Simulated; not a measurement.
# W2Br3: a trial structure relaxed, part 3 of 4

Where does this trial cell of W2Br3 go when cell and atoms are let free?

DFT PBE, scalar-relativistic, plane waves, PAW. The steps go on from the part before.

### Step 4. Final relaxation

The end of the coarse run is made exact in the group found at a tolerance of 0.06 Å and reduced to its primitive cell.

Input file input.yaml:

```yaml
crystal:
  lattice:
    - [5.2503844448, 0.0, 0.0]
    - [0.0, 5.2503844448, 0.0]
    - [0.0, 0.0, 5.2503844448]
  atoms:
    - { symbol: W, position: [0.5, 0.5, 0.5], spin: 3.63 }
    - { symbol: W, position: [0.0, 0.0, 0.0], spin: 3.63 }
    - { symbol: Br, position: [0.5, 0.0, 0.0] }
    - { symbol: Br, position: [0.0, 0.5, 0.0] }
    - { symbol: Br, position: [0.0, 0.0, 0.5] }
basis:
  ecutwfc: 420
kpoints:
  mp_grid: { grid: [8, 8, 8] }
hamiltonian:
  xc: pbe
scf:
  occupations: { method: gaussian, width: 0.1 }
output:
  forces: true
  stress: true
  eigenvalues: true
  populations: true
  write_density: true
  write_potential: true
  elf: true
  volumetric_format: npy
magnetization:
  spin_polarized: true
relax:
  adjacent_minimum: "off"
  f_tol: 0.01
  max_steps: 80
  cell: { stress_tol: 0.05 }
```

On the command line:

```
> dft run input.yaml --threads 1 --pin off --max-ram 2560MiB --backend cpu --events-out ev --progress --plain --runs-dir out
```

Standard output:

```text
Warning: RAYON_NUM_THREADS=1 ignored (pool sized by the plan → 1); use --threads N
Engine: dft, x86_64-unknown-linux-gnu
Pseudopotentials: kind: paw
Pseudopotential: W, paw, valence charge 14, recommended cutoff 420 eV (normal), W.paw
Pseudopotential: Br, paw, valence charge 7, recommended cutoff 420 eV (normal), Br.paw
Functional definition: PBE
  parameter kappa = 0.804
  parameter beta = 0.06672455060314922
  exchange = pbe_x(kappa = kappa, mu = beta*pi^2/3)
  correlation = pbe_c(beta = beta)
Crystal: 5 atoms, lattice volume = 144.735 Å³
Basis set: ecut = 420 eV, 2801 PW (Γ), exchange–correlation on 72×72×72 points (8 copies of the dense FFT grid, shifted against one another)
Bands: 34, of which v1, the nominal top of the filled ones, is band 25 counted from 1 (24 counted from 0)
Symmetry: 48 space group operations
Space group: Pm-3m (ITA 221), of the structure as read, at distance tolerance 5.3e-5 Å
Magnetic group: BNS 221.92 (UNI 1594), of the structure as read, at distance tolerance 5.3e-5 Å
k-points: 35 of 512
Non-local potential: W, projectors of the file, l = 0: 3, l = 1: 2, l = 2: 2, l = 3: 1
Non-local potential: Br, projectors of the file, l = 0: 2, l = 1: 2, l = 2: 2
PAW form: soft (Blöchl's): semilocal exchange-correlation on the pseudo side does not see the compensation charge
PAW one-centre angular grid: W, 590 points (default); XC on 64 Gauss nodes
PAW one-centre angular grid: Br, 110 points (default); XC on 64 Gauss nodes
Initial density: superposition of atomic densities (chi_scale 0.1, normalization cell)
Starting moments: Σ|m| = 7.26 μB on 2 of 5 sites
Initial wavefunctions: pseudopotential atomic-orbital guess
Functional: x = pbe(κ = 0.804, μ = 0.2195149727645171), c = pbe(β = 0.06672455060314922)
iter 1 solved again at ethr=4.78e-4 eV; its pass at ethr=3.10e-3 eV (dr2=2.34e-1 eV) is discarded
SCF iter   1: F=—  HF=-29110.051814 eV  |F-HF|=—  |Δ(HF+E_count)|=         —  Δρ=1.48e-2 (↑1.48e-2 ↓1.16e-2)  dr2=2.33e-1  dr2_m=1.71e-1  M=8.133 μB ∫|m|=8.176 μB  β_m=0.30  ethr=4.78e-4  ⟨swp⟩=1.0  Hψ=13907  notcnv=0
Mixer restart at iter 1: flushing history
preconditioner: auto → Kerker (q_TF=auto, 2.278 Å⁻¹)  [metal: Δε(μ)=0.004 eV  Ē_g=8.083 eV  σ=0.100 eV  W_gap=0.02  n_scr=26 (ndim 8)  ℏωp=17.7 eV  f_vac=0.000  D(μ)=11.64/eV (n_scr^D=146)]
spin=Collinear: Kerker preconditioning applied to the charge; magnetization (m = ρ↑ − ρ↓) channel mixes plain (no charge-response kernel on spin).
SCF iter   2: F=—  HF=-29110.496454 eV  |F-HF|=—  |Δ(HF+E_count)|=         —  Δρ=1.90e-2 (↑1.90e-2 ↓1.16e-2)  dr2=2.48e-1  dr2_m=2.58e-1  M=7.329 μB ∫|m|=7.379 μB  β_m=1.00  ethr=4.76e-4  ⟨swp⟩=1.5  Hψ=2809  notcnv=0
Mixer restart at iter 2: flushing history
SCF iter   3: F=—  HF=-29110.824132 eV  |F-HF|=—  |Δ(HF+E_count)|=   3.28e-1  Δρ=9.92e-3 (↑9.92e-3 ↓4.71e-3)  dr2=2.27e-1  dr2_m=4.95e-2  M=8.195 μB ∫|m|=8.238 μB  β_m=0.30  ethr=1.02e-4  ⟨swp⟩=2.7  Hψ=5574  notcnv=0  defer=13
SCF iter   4: F=—  HF=-29110.950243 eV  |F-HF|=—  |Δ(HF+E_count)|=   1.26e-1  Δρ=7.26e-3 (↑7.26e-3 ↓3.47e-3)  dr2=1.35e-1  dr2_m=2.56e-2  M=8.236 μB ∫|m|=8.279 μB  β_m=0.65  ethr=1.02e-4  ⟨swp⟩=2.1  Hψ=3620  notcnv=0  defer=87
SCF iter   5: F=—  HF=-29111.062958 eV  |F-HF|=—  |Δ(HF+E_count)|=   1.13e-1  Δρ=1.07e-3 (↑1.01e-3 ↓1.07e-3)  dr2=4.18e-3  dr2_m=7.36e-4  M=8.370 μB ∫|m|=8.413 μB  β_m=0.82  ethr=1.02e-4  ⟨swp⟩=2.2  Hψ=4610  notcnv=0  defer=123
SCF iter   6: F=—  HF=-29111.068298 eV  |F-HF|=—  |Δ(HF+E_count)|=   5.34e-3  Δρ=4.83e-4 (↑4.83e-4 ↓2.37e-4)  dr2=6.32e-4  dr2_m=1.03e-4  M=8.381 μB ∫|m|=8.426 μB  β_m=0.91  ethr=8.52e-6  ⟨swp⟩=2.2  Hψ=4383  notcnv=0  defer=122
SCF iter   7: F=—  HF=-29111.068932 eV  |F-HF|=—  |Δ(HF+E_count)|=   6.34e-4  Δρ=2.17e-4 (↑2.17e-4 ↓1.10e-4)  dr2=2.87e-4  dr2_m=1.67e-5  M=8.388 μB ∫|m|=8.433 μB  β_m=0.96  ethr=1.29e-6  ⟨swp⟩=2.2  Hψ=3699  notcnv=0  defer=122
SCF iter   8: F=—  HF=-29111.068982 eV  |F-HF|=—  |Δ(HF+E_count)|=   5.01e-5  Δρ=1.27e-4 (↑1.27e-4 ↓8.73e-5)  dr2=9.75e-5  dr2_m=6.85e-6  M=8.399 μB ∫|m|=8.444 μB  β_m=0.97  ethr=5.86e-7  ⟨swp⟩=2.1  Hψ=3051  notcnv=0  defer=122
SCF iter   9: F=—  HF=-29111.068882 eV  |F-HF|=—  |Δ(HF+E_count)|=   9.98e-5  Δρ=7.27e-5 (↑7.27e-5 ↓4.84e-5)  dr2=4.88e-5  dr2_m=1.44e-6  M=8.400 μB ∫|m|=8.446 μB  β_m=0.98  ethr=1.99e-7  ⟨swp⟩=1.8  Hψ=2836  notcnv=0  defer=122
SCF iter  10: F=—  HF=-29111.068883 eV  |F-HF|=—  |Δ(HF+E_count)|=   6.22e-7  Δρ=2.08e-5 (↑1.83e-5 ↓2.08e-5)  dr2=1.46e-6  dr2_m=3.48e-7  M=8.401 μB ∫|m|=8.446 μB  β_m=0.99  ethr=9.97e-8  ⟨swp⟩=1.5  Hψ=2605  notcnv=0  defer=122
SCF iter  11: F=—  HF=-29118.433660 eV  |F-HF|=—  |Δ(HF+E_count)|=         —  Δρ=7.31e-2 (↑7.31e-2 ↓7.22e-2)  dr2=2.60e-2  dr2_m=7.00e0  M=1.890 μB ∫|m|=8.203 μB  β_m=1.00  ethr=2.98e-9  ⟨swp⟩=2.1  Hψ=3408  notcnv=0  defer=122
Mixer restart at iter 11: flushing history
SCF iter  12: F=—  HF=-29111.126915 eV  |F-HF|=—  |Δ(HF+E_count)|=    7.31e0  Δρ=6.28e-3 (↑4.05e-3 ↓6.28e-3)  dr2=1.40e-2  dr2_m=3.02e-2  M=2.323 μB ∫|m|=8.115 μB  β_m=0.99  ethr=1.02e-4  ⟨swp⟩=3.5  Hψ=6150  notcnv=0  defer=127
SCF iter  13: F=—  HF=-29111.145024 eV  |F-HF|=—  |Δ(HF+E_count)|=   1.81e-2  Δρ=1.40e-3 (↑1.05e-3 ↓1.40e-3)  dr2=1.57e-3  dr2_m=1.57e-3  M=2.242 μB ∫|m|=8.187 μB  β_m=1.00  ethr=2.86e-5  ⟨swp⟩=2.2  Hψ=4706  notcnv=0  defer=130
SCF iter  14: F=—  HF=-29111.146559 eV  |F-HF|=—  |Δ(HF+E_count)|=   1.54e-3  Δρ=3.74e-4 (↑2.83e-4 ↓3.74e-4)  dr2=3.31e-4  dr2_m=9.25e-5  M=2.220 μB ∫|m|=8.206 μB  β_m=1.00  ethr=3.21e-6  ⟨swp⟩=2.1  Hψ=4051  notcnv=0  defer=131
SCF iter  15: F=—  HF=-29111.146589 eV  |F-HF|=—  |Δ(HF+E_count)|=   2.99e-5  Δρ=1.33e-4 (↑1.33e-4 ↓7.56e-5)  dr2=8.96e-5  dr2_m=7.98e-6  M=2.221 μB ∫|m|=8.214 μB  β_m=1.00  ethr=6.76e-7  ⟨swp⟩=2.0  Hψ=3677  notcnv=0  defer=132
SCF iter  16: F=—  HF=-29111.146652 eV  |F-HF|=—  |Δ(HF+E_count)|=   6.29e-5  Δρ=6.83e-5 (↑6.83e-5 ↓4.53e-5)  dr2=6.13e-5  dr2_m=1.21e-6  M=2.222 μB ∫|m|=8.215 μB  β_m=1.00  ethr=1.83e-7  ⟨swp⟩=2.1  Hψ=3644  notcnv=0  defer=132
SCF iter  17: F=—  HF=-29111.146651 eV  |F-HF|=—  |Δ(HF+E_count)|=   1.00e-6  Δρ=3.70e-5 (↑3.70e-5 ↓2.59e-5)  dr2=6.73e-6  dr2_m=5.48e-7  M=2.218 μB ∫|m|=8.214 μB  β_m=1.00  ethr=1.25e-7  ⟨swp⟩=2.0  Hψ=2700  notcnv=0  defer=132
SCF iter  18: F=—  HF=-29111.146654 eV  |F-HF|=—  |Δ(HF+E_count)|=   2.84e-6  Δρ=8.47e-6 (↑8.22e-6 ↓8.47e-6)  dr2=5.83e-7  dr2_m=1.30e-8  M=2.218 μB ∫|m|=8.215 μB  β_m=1.00  ethr=1.37e-8  ⟨swp⟩=2.1  Hψ=3082  notcnv=0  defer=132
SCF iter  19: F=—  HF=-29111.146654 eV  |F-HF|=—  |Δ(HF+E_count)|=   5.23e-7  Δρ=2.20e-6 (↑2.20e-6 ↓1.76e-6)  dr2=4.91e-8  dr2_m=2.62e-10  M=2.218 μB ∫|m|=8.215 μB  β_m=1.00  ethr=1.19e-9  ⟨swp⟩=2.0  Hψ=3310  notcnv=0  defer=132
SCF iter  20: F=-29111.146654 eV  HF=-29111.146654 eV  |F-HF|=1.09e-11  |Δ(HF+E_count)|=   5.87e-8  Δρ=7.22e-7 (↑7.22e-7 ↓4.88e-7)  dr2=3.15e-9  dr2_m=1.35e-10  M=2.218 μB ∫|m|=8.215 μB  ethr=1.00e-10  ⟨swp⟩=13.2  Hψ=16464  notcnv=0
SCF 1 converged in 20 iterations: F = -29111.146654 eV  dr2 = 3.15e-9
relax step   1: F+E_penalty+E_count = -29111.14665442 eV  Δ(F+E_penalty+E_count) = +0.000e0 eV  max|allowed force component| = 1.094e-29 eV/Å  Δτ_max = 0.0000 Å  P = -0.130 GPa  Ω = 144.735 Å³  (20 SCF iters, dr2 threshold 1.00e-7 eV, accepted)
[... 17 lines left out ...]
relax step   2: F+E_penalty+E_count = -29111.14693513 eV  Δ(F+E_penalty+E_count) = -2.807e-4 eV  max|allowed force component| = 1.187e-29 eV/Å  Δτ_max = 0.0000 Å  P = -0.030 GPa  Ω = 144.288 Å³  energy of the carried Pulay correction = +5.783e-5 eV  (8 SCF iters, dr2 threshold 4.20e-8 eV, accepted)
[... 14 lines left out ...]
relax step   3: F+E_penalty+E_count = -29111.14688184 eV  Δ(F+E_penalty+E_count) = +5.328e-5 eV  max|allowed force component| = 6.416e-30 eV/Å  Δτ_max = 0.0000 Å  P = -0.029 GPa  Ω = 144.288 Å³  stress off target by 2.95e-2 GPa  SCF on the basis re-selected at this cell (its energy is not comparable with the rows above)  (7 SCF iters)
basis re-selected at this cell: Δ(F+E_penalty+E_count) = +5.328e-5 eV, ΔP = +0.000 GPa vs the last step (what re-selecting the basis moved, of the pressure what is left beyond the Pulay correction that the steps carried, after the strain that the cell walked since its last selection, with what the two solves' SCF thresholds leave and, on support functions, any second-order correction that the steps lacked; it is no measure of the basis error at this ecutwfc). This SCF's stress stands 2.95e-2 GPa from its target on what of the cell is left free (relax.cell.stress_tol is 5.00e-2 GPa) and its largest allowed force component is 6.42e-30 eV/Å (relax.f_tol is 1.00e-2 eV/Å): within both
SCF converged after 7 iterations
Magnetization: 2.2290 μB (25.6145 up, 23.3855 down)
Absolute magnetization: 8.1938 μB (∫|ρ↑−ρ↓|, with the PAW one-centre terms)
Spin contamination: 3.0639 ħ² per cell (⟨S²⟩ above its minimum at these occupations)
Per-site moments (μB) at R_I (Å): [(4.433592798443505, 1.529860710658749), (-2.0321938988480026, 1.081774882777672), (-0.014810723769696138, 1.081774882777672), (-0.014810723769696407, 1.081774882777672), (-0.014810723769695933, 1.081774882777672)]
Free energy (F): -29111.146882 eV
Harris-Foulkes:  -29111.146882 eV  (|F-HF|=3.64e-11)
Internal energy: -29111.109813 eV  (E = F + TS)
E sigma→0 (E₀):  -29111.128347 eV
Entropy (-TS):   -0.037069 eV (-7.414 meV/atom)
Fermi energy:    7.489838 eV
--- Per-component energies (eV) ---
  E_band       = -568.013227
  E_kinetic    = 1296.953595
  E_local      = -3238.304644  (includes V_loc(G=0)·N_el)
  E_nonlocal   = 222.865377
  E_hartree    = 1109.305087
  E_xc         = -1319.507293
  E_vxc        = -778.387278  (∫ρ·V_xc dr)
  E_paw        = -23868.899158  (= ΣΔE_a)
  E_vpaw       = -289.750370  (= ΣTr[D̂ρ^β])
  E_aug_tail   = -0.000128  (compensation charges beyond the density's cutoff)
  E_ewald      = -3313.522649
  E_smearing   = -0.037069  (= −TS)
  E_closure    = -0.000000  (closes the sum)
  Σ components = -29111.146882   (vs F -29111.146882, Δ=0.00e0)
--- Forces (eV/Å), atoms counted from 1 ---
  atom   1  W      0.00000000    -0.00000000    -0.00000000
  atom   2  W     -0.00000000     0.00000000    -0.00000000
  atom   3  Br    -0.00000000     0.00000000    -0.00000000
  atom   4  Br     0.00000000    -0.00000000     0.00000000
  atom   5  Br     0.00000000     0.00000000    -0.00000000
  max |Σ_I F_I| component: 9.99e-30 eV/Å
--- Stress (GPa, compression-positive) ---
       -0.029485      -0.000000       0.000000
       -0.000000      -0.029485       0.000000
        0.000000       0.000000      -0.029485
  P = ⅓ Tr σ = -0.0295 GPa (-0.295 kbar)
--- Band table (eV; the first three rows and the last of 70) ---
  k-point 0 ↑: bands = ["-66.3798", "-66.3633", "-30.9085", "-30.9085", "-30.9085", "-30.4680", "-30.4680", "-30.4680", "-9.1136", "-8.4206", "-8.4206", "2.0337", "2.0337", "2.0337", "4.1810", "4.1810", "4.1810", "4.3496", "4.3496", "4.3496", "5.4180", "6.6996", "6.6996", "6.6996", "6.7331", "6.7331", "7.7380", "7.7380", "7.7380", "8.2560", "8.2560", "9.0842", "13.3584", "13.3584"]
[... 3 lines left out ...]
--- Relaxed structure (2 steps of the walk, 2 accepted, 1 SCFs on fresh bases) ---
  F+E_penalty+E_count = -29111.14688184 eV   max|allowed force component| = 6.416e-30 eV/Å   (the final SCF, on the basis selected at the relaxed cell)
  cell:  # Å, volume = 144.2875 Å³
    - [5.244969128619016, -3.209883240645393e-35, 0.0]
    - [-3.209883240645393e-35, 5.244969128619016, 0.0]
    - [0.0, 0.0, 5.244969128619016]
  atoms:
    - { symbol: W, position: [0.5, 0.5, 0.5] }
    - { symbol: W, position: [1.8627422623361783e-37, 4.2986359900065655e-38, 4.5374491005624855e-38] }
    - { symbol: Br, position: [0.5, -2.8657573266711053e-38, 2.1493179950032827e-38] }
    - { symbol: Br, position: [-1.7194543960026297e-37, 0.5, 3.3433835477828843e-38] }
    - { symbol: Br, position: [-3.868772391005909e-37, 1.9105048844473622e-38, 0.5] }
--- Löwdin populations: 5 sites ---
  site symbol       q [e]    m [muB]
     0      W     13.7282     5.2073
     1      W     13.4671    -2.8338
     2     Br      7.1912    -0.0413
     3     Br      7.1912    -0.0413
     4     Br      7.1912    -0.0413
  spilling = 0.004717 (of n_electrons = 49.000000)
```

It took 41 s on 1 thread of Intel Xeon 6975P-C (Granite Rapids), shared host; peak memory 0.7 GiB.

Step by step:

```
step  E - E(step 1) (eV/cell)  largest force component (eV/Å)  pressure (GPa)  volume (Å³)
   1                   0.0000                          0.0000           -0.13       144.73
   2                  -0.0003                          0.0000           -0.03       144.29
   3                  -0.0002                          0.0000           -0.03       144.29
```

Step 1 is the start. Step 3 repeats the geometry before it on a plane-wave basis chosen anew for that cell, so its energy need not be comparable with the rows above.

|  | before | after | change |
| --- | --- | --- | --- |
| a (Å) | 5.250 | 5.245 | -0.1 % |
| b (Å) | 5.250 | 5.245 | -0.1 % |
| c (Å) | 5.250 | 5.245 | -0.1 % |
| volume (Å³/atom) | 28.95 | 28.86 | -0.3 % |
| shortest distance (Å) | 2.625 | 2.622 | -0.1 % |
| space group (0.01 Å) | Pm-3m | Pm-3m | same |

Forces and stress were held to the start's 48 operations: a distortion of lower symmetry was not tested.

Site by site:

```tsv
atom	moment in the atom's sphere (μB)	Löwdin electrons
W1	4.43	13.73
W2	-2.03	13.47
Br3	-0.01	7.19
Br4	-0.01	7.19
Br5	-0.01	7.19
```

The Löwdin counts miss 0.23 of the 49 electrons, which the atomic orbitals do not span, so they are no charges.

Density in a lattice plane of the grid's cell (edges 5.24 and 5.24 Å, at 0.000 of the third edge), which holds W and Br.

Ten even steps from ' ' (0.02 e/Å³) to '@' (5.08 e/Å³):
```
@@@@%%++..      ..::....  ....::..      ..++%%@@
%%##++--..      ....::::::::::....      ..--++##
--::::..          ..............          ..::::
..                                              
                                                
....                                          ..
........                                  ......
..::::....                              ....::::
  ..::::..                              ..::::..
    ..::..                              ..::..  
  ..::::..                              ..::::..
..::::....                              ....::::
........                                  ......
....                                          ..
                                                
..                                              
--::::..          ..............          ..::::
%%##++--..      ....::::::::::....      ..--++##
@@@@%%++..      ..::....  ....::..      ..++%%@@
##@@@@++::    ....::..      ..::....    ::++@@@@
```
Columns run along the first of these edges and rows up along the second, over one cell in 24 and 20 even steps from the bottom left corner. Atoms in the plane (fractional): W at (0.00, 0.00), Br at (0.50, 0.00), Br at (1.00, 0.50).

ELF in the same plane.

Ten even steps from ' ' (0.00) to '@' (0.89):
```
::==##**--..--##@@%%==..  ..==%%@@##--..--**##==
**####**--::--**%%@@%%**++**%%@@%%**--::--**####
======--::::::++##@@@@@@@@@@@@@@##++::::::--====
....::::::....::++##%%@@@@@@%%##++::....::::::..
--------::......::==**######**==::......::------
%%%%##**==::..    ..::--==--::..    ..::==**##%%
%%@@@@%%##++--..        ..        ..--++##%%@@@@
==++%%@@@@%%++::                  ::++%%@@@@%%++
    ==@@@@@@##==..              ..==##@@@@@@==  
    --%%@@@@##==..              ..==##@@@@%%--  
    ==@@@@@@##==..              ..==##@@@@@@==  
==++%%@@@@%%++::                  ::++%%@@@@%%++
%%@@@@%%##++--..        ..        ..--++##%%@@@@
%%%%##**==::..    ..::--==--::..    ..::==**##%%
--------::......::==**######**==::......::------
....::::::....::++##%%@@@@@@%%##++::....::::::..
======--::::::++##@@@@@@@@@@@@@@##++::::::--====
**####**--::--**%%@@%%**++**%%@@%%**--::--**####
::==##**--..--##@@%%==..  ..==%%@@##--..--**##==
  ..****--..--##@@##::      ::##@@##--..--****..
```
Columns run along the first of these edges and rows up along the second, over one cell in 24 and 20 even steps from the bottom left corner. Atoms in the plane (fractional): W at (0.00, 0.00), Br at (0.50, 0.00), Br at (1.00, 0.50).

Both are smooth fields of the valence electrons: close to the nuclei they are not physical.

Spin density (up less down) in a lattice plane of the grid's cell (edges 5.24 and 5.24 Å, at 0.000 of the third edge), which holds W and Br.

Ten even steps from '0' (-0.49 e/Å³) to '9' (0.04 e/Å³):
```
321257899999999999875212
420157899999899999875102
653467899999899999876435
777778899999999999887777
888888999999999999988888
999999999999999999999999
999999999999999999999999
999999999999999999999999
999999999999999999999999
999889999999999999998899
999999999999999999999999
999999999999999999999999
999999999999999999999999
999999999999999999999999
888888999999999999988888
777778899999999999887777
653467899999899999876435
420157899999899999875102
321257899999999999875212
334578899999999999887543
```
Columns run along the first of these edges and rows up along the second, over one cell in 24 and 20 even steps from the bottom left corner. Atoms in the plane (fractional): W at (0.00, 0.00), Br at (0.50, 0.00), Br at (1.00, 0.50).

The highest ELF values outside the cores: 0.90 in the shell around Br, 0.9 Å from Br.

[end of part 3 of 4]
